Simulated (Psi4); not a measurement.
**UHF/6-31G(d) (spherical functions, ints tolerance 1e-12, sweep point 6) run of SiF3 (trifluorosilyl)**

What is the vertical ionisation energy of SiF3 (trifluorosilyl) at UHF/6-31G* (spherical functions, ints tolerance 1e-12, sweep point 6)? 

The results are computed with Psi4 1.11.

4 further runs of the same task are left out: 4 set aside as unsound or not needed.

## Step 1: Starting point

SiF3 has 4 atoms, charge 0, and is taken as a doublet. SMILES: `F[Si](F)F`. The shape is that of a PBE0-D4/def2-TZVP optimisation.

Bond lengths: F1–Si2 1.581 Å, Si2–F3 1.581 Å, Si2–F4 1.581 Å. Angles: F1–Si2–F3 107.9°, F1–Si2–F4 107.9°, F3–Si2–F4 107.9°.

## Step 2: A single-point energy at UHF/6-31G(d) (spherical functions, ints tolerance 1e-12, sweep point 6)

f3si.inp reads:

```
memory 1600 mb

molecule molecule1 {
  0 2
  F      1.48315155    -0.95816673     2.17639758
  Si    -0.53432006     0.40262505     0.44272504
  F     -1.87887910    -1.68610813    -1.21762613
  F      0.93004761     2.24164982    -1.40149648
  units au
  symmetry c1
}

set {
  basis 6-31G*
  reference uhf
  puream true
  scf_type direct
  ints_tolerance 1e-12
  maxiter 100
}

energy('scf')
```

Launch:

```sh
$ psi4 -n 1 f3si.inp f3si.out
```

f3si.out:

```text
[...]
  Running in c1 symmetry.
[...]
  Nuclear repulsion =  176.798451345898798
[...]
  Multiplicity = 2
[...]
  Nalpha       = 21
  Nbeta        = 20
[...]
    Number of basis functions: 60
[...]
   @DF-UHF iter   1:  -587.29046961466759   -9.36132e-01   7.82356e-03 ADIIS/DIIS
[...]
   @UHF iter  12:  -587.37507626929323   -5.98129e-09   3.88400e-07 DIIS
[...]
   @S^2 Observed:                7.519929198E-01
[...]
    Orbital Energies [Eh]
    ---------------------
    Alpha Occupied:
       1A    -68.910151     2A    -26.317738     3A    -26.317715
       4A    -26.317709     5A     -6.256502     6A     -4.366013
       7A     -4.360162     8A     -4.360162     9A     -1.639556
      10A     -1.611513    11A     -1.611487    12A     -0.830568
      13A     -0.749388    14A     -0.749366    15A     -0.726246
      16A     -0.696641    17A     -0.696629    18A     -0.667456
      19A     -0.667436    20A     -0.649757    21A     -0.418305
    Alpha Virtual:
      22A      0.165569    23A      0.165610    24A      0.214929
      25A      0.286831    26A      0.468634    27A      0.468691
[...]
  @UHF Final Energy:  -587.37507626929323
   => Energetics <=
    Nuclear Repulsion Energy =            176.7984513458987976
    One-Electron Energy =               -1171.1399465574468195
    Two-Electron Energy =                 406.9664189422547906
    Total Energy =                       -587.3750762692932312
  UHF NO Occupations:
  HONO-2 :   19  A 1.9998425
  HONO-1 :   20  A 1.9993994
[...]
 Multipole Moments:
 ------------------------------------------------------------------------------------
     Multipole            Electronic (a.u.)      Nuclear  (a.u.)        Total (a.u.)
 ------------------------------------------------------------------------------------
 L = 1.  Multiply by 2.5417464519 to convert [e a0] to [Debye]
 Dipole X            :         -0.0987191           -0.3567990           -0.4555181
 Dipole Y            :          0.0741917            0.2688580            0.3430497
 Dipole Z            :          0.0816550            0.2956353            0.3772902
 Magnitude           :                                                    0.6837600
[...]
```

It took 3.3 s on 1 thread of Intel Xeon Platinum 8488C (Sapphire Rapids), shared host; peak memory 0.2 GiB.

## Step 3: The singlet cation

calc.inp reads:

```
memory 1600 mb

molecule molecule1 {
  1 1
  F      1.48315155    -0.95816673     2.17639758
  Si    -0.53432006     0.40262505     0.44272504
  F     -1.87887910    -1.68610813    -1.21762613
  F      0.93004761     2.24164982    -1.40149648
  units bohr
  symmetry c1
}

set {
  basis          6-31G*
  puream         true
  scf_type       direct
  ints_tolerance 1e-12
  maxiter        60
}

E = energy("scf")
```

Launch:

```sh
$ psi4 -n 1 calc.inp calc.out
```

calc.out:

```text
[...]
  Running in c1 symmetry.
[...]
  Nuclear repulsion =  176.798451345898798
[...]
  Multiplicity = 1
[...]
  Nalpha       = 20
  Nbeta        = 20
[...]
    Number of basis functions: 60
[...]
   @DF-RHF iter   1:  -586.86075205409804   -5.06415e-01   8.56353e-03 ADIIS/DIIS
[...]
   @RHF iter  11:  -586.98333505817936   -1.15133e-08   5.21592e-07 DIIS
[...]
    Orbital Energies [Eh]
    ---------------------
    Doubly Occupied:
       1A    -69.306247     2A    -26.613352     3A    -26.613322
       4A    -26.613315     5A     -6.637268     6A     -4.747309
       7A     -4.744343     8A     -4.744342     9A     -1.915114
      10A     -1.885638    11A     -1.885608    12A     -1.094066
      13A     -1.014672    14A     -1.014652    15A     -0.987202
      16A     -0.958388    17A     -0.958379    18A     -0.941155
      19A     -0.941128    20A     -0.926060
[...]
  @RHF Final Energy:  -586.98333505817936
   => Energetics <=
    Nuclear Repulsion Energy =            176.7984513458987976
    One-Electron Energy =               -1158.4804675045570548
    Two-Electron Energy =                 394.6986811004788365
    Total Energy =                       -586.9833350581793638
[...]
 Multipole Moments:
 ------------------------------------------------------------------------------------
     Multipole            Electronic (a.u.)      Nuclear  (a.u.)        Total (a.u.)
 ------------------------------------------------------------------------------------
 L = 1.  Multiply by 2.5417464519 to convert [e a0] to [Debye]
 Dipole X            :         -0.9861349           -0.3567990           -1.3429339
 Dipole Y            :          0.7430270            0.2688580            1.0118850
 Dipole Z            :          0.8170501            0.2956353            1.1126853
 Magnitude           :                                                    2.0162964
[...]
```

Wall time 3 s (1 thread of Intel Xeon Platinum 8488C (Sapphire Rapids), shared host); peak memory 0.19 GiB.

## Step 4: What came out

At UHF/6-31G* (spherical functions, ints tolerance 1e-12, sweep point 6):

| quantity | value |
| --- | --- |
| doublet SiF3: total energy | -587.37508 Eh |
| doublet SiF3: dipole moment | 1.74 D |
| doublet SiF3: HOMO energy (highest over α and β) | -11.38 eV |
| doublet SiF3: LUMO energy (lowest over α and β) | 0.75 eV |
| doublet SiF3: ⟨S²⟩ | 0.752 |
| singlet cation: total energy | -586.98334 Eh |
| singlet cation: HOMO energy | -25.20 eV |
| singlet cation: LUMO energy | -9.88 eV |
| singlet cation: HOMO–LUMO gap | 15.32 eV |
| vertical ionisation energy (to the singlet cation) | 10.660 eV |

What this shows: The vertical ionisation energy comes to 10.66 eV (246 kcal/mol). 
